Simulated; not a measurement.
# SiO2: a trial structure relaxed, part 4 of 4

Aim: relax SiO2 from this start, SiS2 type (I-42d, No. 122), and see where it ends.

DFT PBE, scalar-relativistic, plane waves, PAW. Earlier steps stand in the parts before.

### 5 Changed: mp_grid.grid [5, 5, 5], n_extra_bands 16, accuracy medium, ecutwfc left out


Contents of input.yaml:

```yaml
crystal:
  lattice:
    - [-2.5130984552, 2.5130984552, 3.6880568758]
    - [2.5130984552, -2.5130984552, 3.6880568758]
    - [2.5130984552, 2.5130984552, -3.6880568758]
  atoms:
    - { symbol: Si, position: [0.0, 0.0, 0.0] }
    - { symbol: Si, position: [0.75, 0.25, 0.5] }
    - { symbol: O, position: [0.375, 0.2171952732, 0.3421952732] }
    - { symbol: O, position: [0.7828047268, 0.125, 0.1578047268] }
    - { symbol: O, position: [0.875, 0.0328047268, 0.6578047268] }
    - { symbol: O, position: [0.9671952732, 0.625, 0.8421952732] }
kpoints:
  mp_grid: { grid: [5, 5, 5] }
hamiltonian:
  xc: pbe
scf:
  occupations: { method: gaussian, width: 0.02 }
  n_extra_bands: 16
output:
  forces: true
  eigenvalues: true
  stress: true
accuracy: medium
```

On the command line:

```sh
$ dft run input.yaml --threads 1 --pin off --max-ram 2560MiB --backend cpu --events-out ev --progress --plain --runs-dir out
```

The log of the run (excerpt; [...] marks lines left out):

```text
Warning: RAYON_NUM_THREADS=1 ignored (pool sized by the plan → 1); use --threads N
scf.n_extra_bands = 16 over 16 filled bands (N_el = 32.0): the run solves 32 bands
[...]
Pseudopotentials: kind: paw
Pseudopotential: Si, paw, valence charge 4, recommended cutoff 420 eV (normal), Si.paw
Pseudopotential: O, paw, valence charge 6, recommended cutoff 420 eV (normal), O.paw
Functional definition: PBE
[...]
Crystal: 6 atoms, lattice volume = 93.170 Å³
[...]
  atom   3  O     -0.00000352     0.00000000     0.00000000
  atom   4  O      0.00000000     0.00000352     0.00000000
  atom   5  O      0.00000352     0.00000000     0.00000000
  atom   6  O     -0.00000000    -0.00000352    -0.00000000
[...]
--- Stress (GPa, compression-positive) ---
        0.042646      -0.000000       0.000000
       -0.000000       0.042646       0.000000
       -0.000000       0.000000       0.024067
  P = ⅓ Tr σ = 0.0365 GPa (0.365 kbar)
--- Band table (eV; the first three rows and the last of 18) ---
[...]
```

It took 4.7 s on 1 thread of Arm Neoverse V1, shared host; peak memory 0.3 GiB.

| run | ending | energy change | pressure (GPa) | gap (eV) | force (eV/Å) | cycles | time |
| --- | --- | --- | --- | --- | --- | --- | --- |
| step 4 | converged | 0 | 0.0 | 5.74 | 0.00 | - | 58 s |
| variant | converged | 0.0 meV/atom | 0.0 | 5.74 | 0.00 | 6 | 4.7 s |

Changing the k-point mesh, band count and accuracy level leaves the energy as it was (0.0 meV/atom).

### 6 Ranking

What follows sums up all 4 parts.

Formation energies count from the elements, computed with the same settings in runs not shown here.

Rows marked E are candidates relaxed earlier by the same steps.

```
candidate                                start  space group at the end  atoms  volume (Å³/atom)  energy above the lowest (meV/atom)  gap on the mesh (eV)  formation energy (eV/atom)
        A           SiS2 type (I-42d, No. 122)                   I-42d      6             15.53                                 0.0                  5.74                      -2.786
       E1   anti-cuprite type (Pn-3m, No. 224)                   Pn-3m      6              9.20                               395.2                  4.52                      -2.391
       E3  MoSi2 (C11b) type (I4/mmm, No. 139)                  I4/mmm      3             11.04                              2057.2                  0.00                      -0.729
       E2         Ti2Pd type (I4/mmm, No. 139)                  I4/mmm      3             11.03                              2057.2                  0.00                      -0.729
```

The lowest is A, in I-42d; E1 follows 395 meV/atom higher. The ranking holds among these candidates alone. With -2.79 eV/atom the lowest lies under the elements, which doesn't yet make it stable against other compounds of them.

The gaps are Kohn-Sham values of a semilocal functional, not quasiparticle or optical gaps. Such gaps usually fall short of the measured ones. Counted by bands, a gap of 0.02 eV stays open on the mesh in 2 runs that read as metallic: the smearing reaches across it.
